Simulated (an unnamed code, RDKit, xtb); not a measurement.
# C4H10Cl2Si: ranking a sample of isomers, part 2 of 2

Which of a sample of isomers of C4H10Cl2Si is the most stable in the gas at 298.15 K, and what are its properties? The sample is small against all isomers, and the most stable one of this formula need not be in it.

xtb, the unnamed code and PySCF; isolated molecules.

### Step 10. c425b at MP2/def2-TZVPP

The input, input.yaml:

```yaml
crystal:
  periodic: [false, false, false]
  atoms:
    - symbol: C
      position_ang: [1.135842, -0.541946, 0.614954]
    - symbol: C
      position_ang: [-0.344529, -0.155040, 0.667439]
    - symbol: C
      position_ang: [-0.713119, 1.149451, -0.072482]
    - symbol: C
      position_ang: [-0.539990, 1.071115, -1.599843]
    - symbol: Cl
      position_ang: [-0.785536, 4.370335, -0.102191]
    - symbol: Cl
      position_ang: [0.162891, 2.667982, 2.674159]
    - symbol: Si
      position_ang: [0.198428, 2.668518, 0.590566]
    - symbol: H
      position_ang: [1.506850, -0.643062, -0.425286]
    - symbol: H
      position_ang: [1.773055, 0.209580, 1.127338]
    - symbol: H
      position_ang: [1.310587, -1.511582, 1.122146]
    - symbol: H
      position_ang: [-0.658128, -0.061289, 1.728378]
    - symbol: H
      position_ang: [-0.959117, -0.977017, 0.236641]
    - symbol: H
      position_ang: [-1.782242, 1.373866, 0.144634]
    - symbol: H
      position_ang: [-1.131616, 0.228951, -2.016693]
    - symbol: H
      position_ang: [0.517572, 0.908339, -1.893419]
    - symbol: H
      position_ang: [-0.882712, 2.001205, -2.096255]
    - symbol: H
      position_ang: [1.627891, 2.788719, 0.161217]
basis:
  gaussian:
    orbitals: def2-TZVPP
correlation:
  method: mp2
  frozen_orbitals: {H: 0, Cl: 5, C: 1, Si: 5}
```

Launch:

```
$ dft run input.yaml --threads 4 --pin off --max-ram 7830MiB --events-out events.jsonl --progress --plain --runs-dir runs
```

Log:

```text
Warning: RAYON_NUM_THREADS=4 ignored (pool sized by the plan → 4); use --threads N
Functional definition: HF
  name "HF"
  exchange = exact_x
  correlation = 0
2261 factors; integrals over basis functions are off by at most 1.1e-3 eV
mean field evaluation 1: about -37150.4071 eV, gradient 4.0e1 eV
mean field evaluation 2: about -37150.7726 eV, gradient 4.0e1 eV
mean field evaluation 4: about -37155.3405 eV, gradient 4.6e0 eV
mean field evaluation 8: about -37155.4227 eV, gradient 2.7e-1 eV
mean field -37155.42300725 eV, -1365.4366106662 hartree, gradient 2.9e-6 eV, S^2 0.000000; 0 other end points of the search recorded, 0 dependent functions left out
19 core orbitals not correlated: weight in the atoms' cores, before any rotation towards them, 1.000 or more for the frozen orbitals, at most 0.000 for the correlated occupied ones
reference -37155.42300725 eV, -1365.4366106662 hartree; 22, 22 occupied and 349, 349 virtual orbitals, 2261 factors
second order -32.82770282 eV of doubles, -0.00000000 eV of singles
Total energy: -37188.25071007 eV, -1366.6430064933 hartree
```

Run time: 14 s. Hardware: 4 threads of Arm Neoverse V2, shared host; peak memory 1.6 GiB.

### Step 11. c709d at CCSD(T)/def2-SVP

The input, input.yaml:

```yaml
basis:
  gaussian: {orbitals: def2-SVP}
crystal:
  periodic: [false, false, false]
  atoms:
    - {symbol: C, position_ang: [0.871459, 2.856706, 0.008481]}
    - {symbol: C, position_ang: [0.299696, 1.512405, -0.461073]}
    - {symbol: C, position_ang: [1.372756, 0.470737, -0.756749]}
    - {symbol: C, position_ang: [-1.467800, -0.938772, 0.431620]}
    - {symbol: Cl, position_ang: [2.166702, -0.136751, 0.766549]}
    - {symbol: Cl, position_ang: [-2.715104, 2.054232, 0.455799]}
    - {symbol: Si, position_ang: [-1.014735, 0.853195, 0.762986]}
    - {symbol: H, position_ang: [0.061567, 3.583969, 0.217232]}
    - {symbol: H, position_ang: [1.463214, 2.725649, 0.937149]}
    - {symbol: H, position_ang: [1.539545, 3.302596, -0.758501]}
    - {symbol: H, position_ang: [-0.256758, 1.664234, -1.415505]}
    - {symbol: H, position_ang: [2.191326, 0.880935, -1.382548]}
    - {symbol: H, position_ang: [0.958000, -0.424039, -1.259413]}
    - {symbol: H, position_ang: [-0.602934, 1.076448, 2.187182]}
    - {symbol: H, position_ang: [-2.301208, -1.260475, 1.087015]}
    - {symbol: H, position_ang: [-1.782921, -1.080874, -0.621768]}
    - {symbol: H, position_ang: [-0.590598, -1.586364, 0.635529]}
correlation: {method: ccsd_t, frozen_orbitals: {H: 0, Cl: 5, C: 1, Si: 5}}
```

Launch:

```
$ dft run input.yaml --threads 4 --pin off --max-ram 7830MiB --events-out events.jsonl --progress --plain --runs-dir runs
```

Log (excerpt; [...] marks lines left out):

```text
Warning: RAYON_NUM_THREADS=4 ignored (pool sized by the plan → 4); use --threads N
Functional definition: HF
  name "HF"
[...]
1596 factors; integrals over basis functions are off by at most 1.2e-3 eV
[...]
mean field -37138.21752924 eV, -1364.8043210118 hartree, gradient 1.2e-6 eV, S^2 0.000000; 0 other end points of the search recorded, 0 dependent functions left out
19 core orbitals not correlated: weight in the atoms' cores, before any rotation towards them, 1.000 or more for the frozen orbitals, at most 0.000 for the correlated occupied ones
reference -37138.21752924 eV, -1364.8043210118 hartree; 22, 22 occupied and 119, 119 virtual orbitals, 1596 factors
second order -25.62214935 eV of doubles, -0.00000000 eV of singles
cycle   1  -27.24521117 eV  change    -1.6e0 eV  update   1.0e-1
[...]
cycle   8  -28.02204460 eV  change   -1.9e-5 eV  update   2.2e-5
perturbative correction -0.80295151 eV, -0.0295079238 hartree
Total energy: -37167.04252536 eV, -1365.8636200807 hartree
```

It took 44 s on 4 threads of Arm Neoverse V2, shared host; peak memory 1.5 GiB.

### Step 12. Putting it together

Energies in kcal/mol from c425b; G adds the thermal terms to the CCSD(T)/def2-SVP + MP2/def2-TZVPP - MP2/def2-SVP energy. The columns left of the relaxed level are at the tight-binding geometries.

| label | SMILES | spin | GFN2-xTB | HF/STO-3G | r2SCAN-D4/def2-SVP | PBE-D3(BJ)/def2-SVP | HF/def2-SVP | MP2/def2-SVP | CCSD(T)/def2-SVP + MP2/def2-TZVPP - MP2/def2-SVP | G | share at equilibrium | T1 |
| --- | --- | --- | --- | --- | --- | --- | --- | --- | --- | --- | --- | --- |
| c425b | CC[C@H](C)[SiH](Cl)Cl | singlet | 0.0 | 0.0 | 0.0 | 0.0 | 0.0 | 0.0 | 0.0 | 0.0 | 100.0 % | 0.008 |
| c709d | C[C@@H](CCl)[Si@H](C)Cl | singlet | 31.1 | 24.4 | 26.0 | 25.2 | 27.8 | 27.7 | 25.6 | 24.0 | < 0.1 % | 0.009 |

Lowest found: c425b, `CC[C@H](C)[SiH](Cl)Cl`, a singlet. Bond lengths: C1–C2 1.531 Å, C2–C3 1.544 Å, C3–C4 1.539 Å, C3–Si7 1.892 Å, Cl5–Si7 2.084 Å, Cl6–Si7 2.084 Å, C1–H8 1.109 Å, C1–H9 1.111 Å, C1–H10 1.108 Å, C2–H11 1.110 Å, C2–H12 1.113 Å, C3–H13 1.114 Å, C4–H14 1.110 Å, C4–H15 1.110 Å, C4–H16 1.109 Å, Si7–H17 1.497 Å. Some angles: C1–C2–C3 115.3°, C2–C3–C4 113.9°, C2–C3–Si7 113.3°, C4–C3–Si7 109.5°, C3–Si7–Cl5 108.2°, C3–Si7–Cl6 110.0°, Cl5–Si7–Cl6 108.9°, C1–C2–H11 109.1°, C1–C2–H12 109.5°, C3–C2–H11 108.6°.

```xyz
17

C     1.1358   -0.5419    0.6150
C    -0.3445   -0.1550    0.6674
C    -0.7131    1.1495   -0.0725
C    -0.5400    1.0711   -1.5998
Cl   -0.7855    4.3703   -0.1022
Cl    0.1629    2.6680    2.6742
Si    0.1984    2.6685    0.5906
H     1.5069   -0.6431   -0.4253
H     1.7731    0.2096    1.1273
H     1.3106   -1.5116    1.1221
H    -0.6581   -0.0613    1.7284
H    -0.9591   -0.9770    0.2366
H    -1.7822    1.3739    0.1446
H    -1.1316    0.2290   -2.0167
H     0.5176    0.9083   -1.8934
H    -0.8827    2.0012   -2.0963
H     1.6279    2.7887    0.1612
```

### Step 13. Outcome

This closing draws on all 2 parts.

```
                                 quantity                                                                    value
                   lowest structure found                                           CC[C@H](C)[SiH](Cl)Cl, singlet
                            next finalist              C[C@@H](CCl)[Si@H](C)Cl, singlet, 24.0 kcal/mol higher in G
share at equilibrium, among the finalists                                                                  100.0 %
                                   funnel  16 starts, 16 minima at GFN2-xTB, 6 screening runs, 3 relaxed, 2 ranked
```

The search ends on `CC[C@H](C)[SiH](Cl)Cl`. Among the finalists first place is clear (24.0 kcal/mol); structures outside the list aren't covered. GFN2-xTB, HF/STO-3G, r2SCAN-D4/def2-SVP, PBE-D3(BJ)/def2-SVP, HF/def2-SVP and MP2/def2-SVP already put its bonding pattern lowest among the structures in one piece. 2 minima inside the window were never screened. Lowest found is not proven lowest: the search is finite, and each finalist counts with one conformer. Only 4 drawn patterns were tried, so whole families of isomers are missing, and the result ranks this sample alone. The lowest isomer need not be the one that is made and kept in a bottle, which depends on barriers.
